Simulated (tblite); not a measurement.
# C2H4OSi (SMILES [SiH3]C1=CO1) at GFN2-xTB

Aim: the electronic atomisation energy of C2H4OSi at GFN2-xTB, from 5 runs. 

Program for the calculation: tblite 0.8.0.

13 further runs of the same task are left out: 13 set aside as unsound or not needed.

## (1) The molecule

C2H4OSi has 8 atoms, charge 0, and is taken as a singlet. As SMILES, `[SiH3]C1=CO1`. The shape was relaxed beforehand at GFN2-xTB.

Bond lengths: Si1–C2 1.847 Å, C2–C3 1.285 Å, C3–O4 1.365 Å, Si1–H5 1.462 Å, Si1–H6 1.462 Å, Si1–H7 1.463 Å, C3–H8 1.063 Å. Angles: Si1–C2–C3 179.2°, C2–C3–O4 73.8°, C2–Si1–H5 108.9°, C2–Si1–H6 108.9°, C2–Si1–H7 103.4°, C2–C3–H8 154.5°, O4–C3–H8 131.7°, H5–Si1–H6 111.0°, H5–Si1–H7 112.1°, H6–Si1–H7 112.1°. A long bond or contact: C2–O4 1.592 Å.

## (2) Vibrational wavenumbers at GFN2-xTB

File geom.xyz:

```xyz
8

Si    -0.248925     1.212471    -0.462927
C      0.221611    -0.452558     0.184346
C      0.567152    -1.606216     0.632101
O     -0.793621    -1.628812     0.531822
H     -0.931186     1.047083    -1.745545
H     -1.116231     1.872616     0.511720
H      1.037123     1.895808    -0.607192
H      1.264067    -2.340393     0.955675
```

File xtb_job.py:

```python
# GFN2-xTB harmonic vibrations
import json
import numpy as np
from tblite.interface import Calculator
from tblite.interface import symbols_to_numbers
from ase.data import atomic_masses

symbols = list(map(str, np.loadtxt("geom.xyz", skiprows=2, usecols=0, dtype=str, ndmin=1)))
numbers = np.array(symbols_to_numbers(symbols))
positions = np.loadtxt("geom.xyz", skiprows=2, usecols=(1, 2, 3), ndmin=2) / 0.5291772

calc = Calculator("GFN2-xTB", numbers, positions, charge=0, uhf=0)
calc.set("verbosity", 0)
calc.set("accuracy", 0.01)
wfn = calc.singlepoint()
h = 0.005  # bohr
n = positions.size
H, D = np.zeros((n, n)), np.zeros((n, 3))
for a in range(n):
    g, d = [], []
    for sign in (1, -1):
        x = positions.ravel().copy()
        x[a] += sign * h
        calc.update(x.reshape(-1, 3))
        y = calc.singlepoint()
        g.append(y.get('gradient').ravel())
        d.append(y.get('dipole'))
    H[a], D[a] = (g[0] - g[1]) / (2 * h), (d[0] - d[1]) / (2 * h)
mass = np.repeat(atomic_masses[numbers], 3)
H = (H + H.T) / 2 / np.sqrt(np.outer(mass, mass))
# project out translations and rotations
com = positions - atomic_masses[numbers] @ positions / atomic_masses[numbers].sum()
T = [np.tile(v, len(numbers)) for v in np.eye(3)] + [np.cross(com, v).ravel() for v in np.eye(3)]
U, sv, _ = np.linalg.svd((np.array(T) * np.sqrt(mass)).T)
Q = U[:, (sv > 1e-3 * sv.max()).sum():]
w, V = np.linalg.eigh(Q.T @ H @ Q)
freq = np.sign(w) * np.sqrt(np.abs(w)) * 5140.487
inten = (((Q @ V).T / np.sqrt(mass)) @ D) ** 2
inten = inten.sum(axis=1) * 974.88
print(f"E = {wfn.get('energy'):.8f} Eh, max gradient {np.abs(wfn.get('gradient')).max():.2e} Eh/bohr")
print("mode   frequency/cm^-1   IR/(km/mol)")
for i, (v, s) in enumerate(zip(freq, inten), 1):
    print(f"{i:4d} {v:14.2f} {s:14.3f}")
zpe = freq[freq > 0].sum() / 2 / 219474.63
print(f"imaginary modes: {(freq < -10).sum()}, zero-point energy {zpe:.6f} Eh = {zpe * 27.211386:.4f} eV")
out = {k: np.asarray(wfn.get(k)).tolist() for k in ("energy", "gradient", "charges", "dipole", "orbital-energies", "orbital-occupations")}
out.update(symbols=symbols, positions=(positions * 0.529177210903).tolist(), frequencies=freq.tolist(), intensities=inten.tolist(), zpe=zpe)
json.dump(out, open("results.json", "w"))
```

Command:

```console
$ python xtb_job.py
```

The log of the run:

```text
E = -11.98458562 Eh, max gradient 2.60e-05 Eh/bohr
mode   frequency/cm^-1   IR/(km/mol)
   1         102.36         11.392
   2         114.51          0.234
   3         141.71          9.629
   4         397.34          5.222
   5         511.15         57.346
   6         553.13         93.596
   7         665.77         13.585
   8         704.03         19.963
   9         752.05        198.411
  10         784.12        307.676
  11         785.27        321.298
  12         969.51         22.374
  13        1158.33        185.705
  14        1877.33         85.055
  15        2271.47        309.758
  16        2272.24        346.536
  17        2285.67        137.198
  18        3228.90          2.702
imaginary modes: 0, zero-point energy 0.044595 Eh = 1.2135 eV
```

Wall time 0.68 s (1 thread of Intel Xeon at 2.70GHz, shared host).

## (3) The C atom: the energy at GFN2-xTB

File calc.py:

```python
# GFN2-xTB single point
import json
import numpy as np
from tblite.interface import Calculator

symbols = ["C"]
numbers = np.array([6])
positions = np.array([
    [0.000000, 0.000000, 0.000000],
]) / 0.5291772  # angstrom to bohr

calc = Calculator("GFN2-xTB", numbers, positions, charge=0, uhf=2)
calc.set("accuracy", 0.1)
calc.add("spin-polarization", 1.0)
sp = calc.singlepoint()

print(f"total energy: {sp.get('energy') * 27.211386:.8f} eV")
eps = np.atleast_2d(sp.get("orbital-energies")) * 27.211386
occ = np.atleast_2d(sp.get("orbital-occupations"))
filled = occ.sum(axis=0) if eps.shape[0] == 1 else occ[0]
homo = np.nonzero(filled > 0.5)[0].max()
print(f"HOMO {eps[0, homo]:.4f} eV")
if homo + 1 < eps.shape[1]:
    print(f"LUMO {eps[0, homo + 1]:.4f} eV, gap {eps[0, homo + 1] - eps[0, homo]:.4f} eV")
mu = sp.get("dipole") * 2.541746
print(f"Dipole moment: {np.linalg.norm(mu):.4f} D, components " + " ".join(f"{c:.4f}" for c in mu))
q = sp.get("charges")
print("Charges:", " ".join(f"{s}{i + 1}={c:+.4f}" for i, (s, c) in enumerate(zip(symbols, q))))
out = {k: np.asarray(sp.get(k)).tolist() for k in ("energy", "gradient", "charges", "dipole", "orbital-energies", "orbital-occupations")}
out.update(symbols=symbols, positions=(positions * 0.529177210903).tolist())
json.dump(out, open("results.json", "w"))
```

Run the same way, it converges to -1.83865 Eh (log not shown).

## (4) The H atom: the energy at GFN2-xTB

File xtb_job.py:

```python
# GFN2-xTB single point with ASE
import json
import numpy as np
from ase import Atom, Atoms
from tblite.ase import TBLite
from ase.units import Hartree
from ase.units import Debye

mol = Atoms([
    Atom("H", (0.000000, 0.000000, 0.000000)),
])
start = mol.get_positions()

mol.calc = TBLite(
    method="GFN2-xTB",
    charge=0,
    multiplicity=2,
    accuracy=0.1,
    spin_polarization=1.0,
)
print(f"E: {mol.get_potential_energy() / Hartree:.6f} Eh")
print(f"Dipole: {np.linalg.norm(mol.get_dipole_moment()) / Debye:.4f} D")
print("Charges:", np.round(mol.get_charges(), 4))
json.dump(dict(energy=mol.get_potential_energy(), forces=mol.get_forces().tolist(), dipole=mol.get_dipole_moment().tolist(), charges=mol.get_charges().tolist(),
               symbols=mol.get_chemical_symbols(), start=start.tolist(), final=mol.positions.tolist()), open("results.json", "w"))
```

Run the same way, it converges to -0.42930 Eh (log not shown).

## (5) The O atom: a single-point energy at GFN2-xTB

File run.py:

```python
# GFN2-xTB single point
import json
import numpy as np
from tblite.interface import Calculator

symbols = ["O"]
numbers = np.array([8])
positions = np.array([  # bohr
    [0.000000, 0.000000, 0.000000],
])

tb = Calculator("GFN2-xTB", numbers, positions, charge=0, uhf=2)
tb.set("verbosity", 0)
tb.set("accuracy", 0.1)
tb.add("spin-polarization", 1.0)
wfn = tb.singlepoint()

print(f"Energy: {wfn.get('energy') * 627.5095:.8f} kcal/mol")
eps = np.atleast_2d(wfn.get("orbital-energies")) * 27.211386
occ = np.atleast_2d(wfn.get("orbital-occupations"))
filled = occ.sum(axis=0) if eps.shape[0] == 1 else occ[0]
homo = np.nonzero(filled > 0.5)[0].max()
print(f"HOMO {eps[0, homo]:.4f} eV")
if homo + 1 < eps.shape[1]:
    print(f"LUMO {eps[0, homo + 1]:.4f} eV, gap {eps[0, homo + 1] - eps[0, homo]:.4f} eV")
mu = wfn.get("dipole") * 2.541746
print(f"|mu|: {np.linalg.norm(mu):.4f} D, components " + " ".join(f"{c:.4f}" for c in mu))
q = wfn.get("charges")
print("Charges:", " ".join(f"{s}{i + 1}={c:+.4f}" for i, (s, c) in enumerate(zip(symbols, q))))
out = {k: np.asarray(wfn.get(k)).tolist() for k in ("energy", "gradient", "charges", "dipole", "orbital-energies", "orbital-occupations")}
out.update(symbols=symbols, positions=(positions * 0.529177210903).tolist())
json.dump(out, open("results.json", "w"))
```

Run the same way, it converges to -3.82331 Eh (log not shown).

## (6) The Si atom: the energy at GFN2-xTB

File script.py:

```python
import json
import numpy as np
from tblite.interface import Calculator

symbols = ["Si"]
numbers = np.array([14])
positions = np.array([  # bohr
    [0.000000, 0.000000, 0.000000],
])

calculator = Calculator("GFN2-xTB", numbers, positions, charge=0, uhf=2)
calculator.set("verbosity", 0)
calculator.set("accuracy", 0.1)
calculator.add("spin-polarization", 1.0)
res = calculator.singlepoint()

print(f"total energy: {res.get('energy') * 627.5095:.8f} kcal/mol")
eps = np.atleast_2d(res.get("orbital-energies")) * 27.211386
occ = np.atleast_2d(res.get("orbital-occupations"))
filled = occ.sum(axis=0) if eps.shape[0] == 1 else occ[0]
homo = np.nonzero(filled > 0.5)[0].max()
print("  MO   occupation   energy/eV")
for i in range(max(0, homo - 4), min(eps.shape[1], homo + 5)):
    print(f"{i + 1:4d} {filled[i]:10.4f} {eps[0, i]:12.4f}")
mu = res.get("dipole") * 2.541746
print(f"Dipole moment: {np.linalg.norm(mu):.4f} D, components " + " ".join(f"{c:.4f}" for c in mu))
q = res.get("charges")
print("Charges:", " ".join(f"{s}{i + 1}={c:+.4f}" for i, (s, c) in enumerate(zip(symbols, q))))
out = {k: np.asarray(res.get(k)).tolist() for k in ("energy", "gradient", "charges", "dipole", "orbital-energies", "orbital-occupations")}
out.update(symbols=symbols, positions=(positions * 0.529177210903).tolist())
json.dump(out, open("results.json", "w"))
```

Run the same way, it converges to -1.59836 Eh (log not shown).

## (7) What came out

At GFN2-xTB:

| quantity | value |
| --- | --- |
| molecule: total energy | -11.98459 Eh |
| molecule: dipole moment | 2.28 D |
| molecule: HOMO energy | -9.96 eV |
| molecule: LUMO energy | -6.99 eV |
| molecule: HOMO–LUMO gap | 2.96 eV |
| molecule: largest force on an atom | 0.001 eV/Å |
| molecule: lowest harmonic wavenumber | 102 cm⁻¹ |
| molecule: highest harmonic wavenumber | 3229 cm⁻¹ |
| molecule: zero-point energy | 117.1 kJ/mol |
| C atom: total energy | -1.83865 Eh |
| C atom: dipole moment | 0.00 D |
| C atom: HOMO energy (as the program lists it) | -14.11 eV |
| C atom: largest force on an atom | 0.000 eV/Å |
| H atom: total energy | -0.42930 Eh |
| H atom: dipole moment | 0.00 D |
| H atom: largest force on an atom | 0.000 eV/Å |
| O atom: total energy | -3.82331 Eh |
| O atom: dipole moment | 0.00 D |
| O atom: HOMO energy (as the program lists it) | -17.02 eV |
| O atom: largest force on an atom | 0.000 eV/Å |
| Si atom: total energy | -1.59836 Eh |
| Si atom: dipole moment | 0.00 D |
| Si atom: HOMO energy (as the program lists it) | -5.62 eV |
| Si atom: LUMO energy (as the program lists it) | 0.28 eV |
| Si atom: largest force on an atom | 0.000 eV/Å |
| electronic atomisation energy | 31.795 eV |

In words: Taking the molecule apart into free atoms costs 31.80 eV (3068 kJ/mol), before zero-point energy and without spin-orbit coupling. Tight-binding and semi-empirical models aren't fitted to free atoms, so this value can be far from the true one. All 18 modes (molecule) are real, so the shape is a minimum at this level.
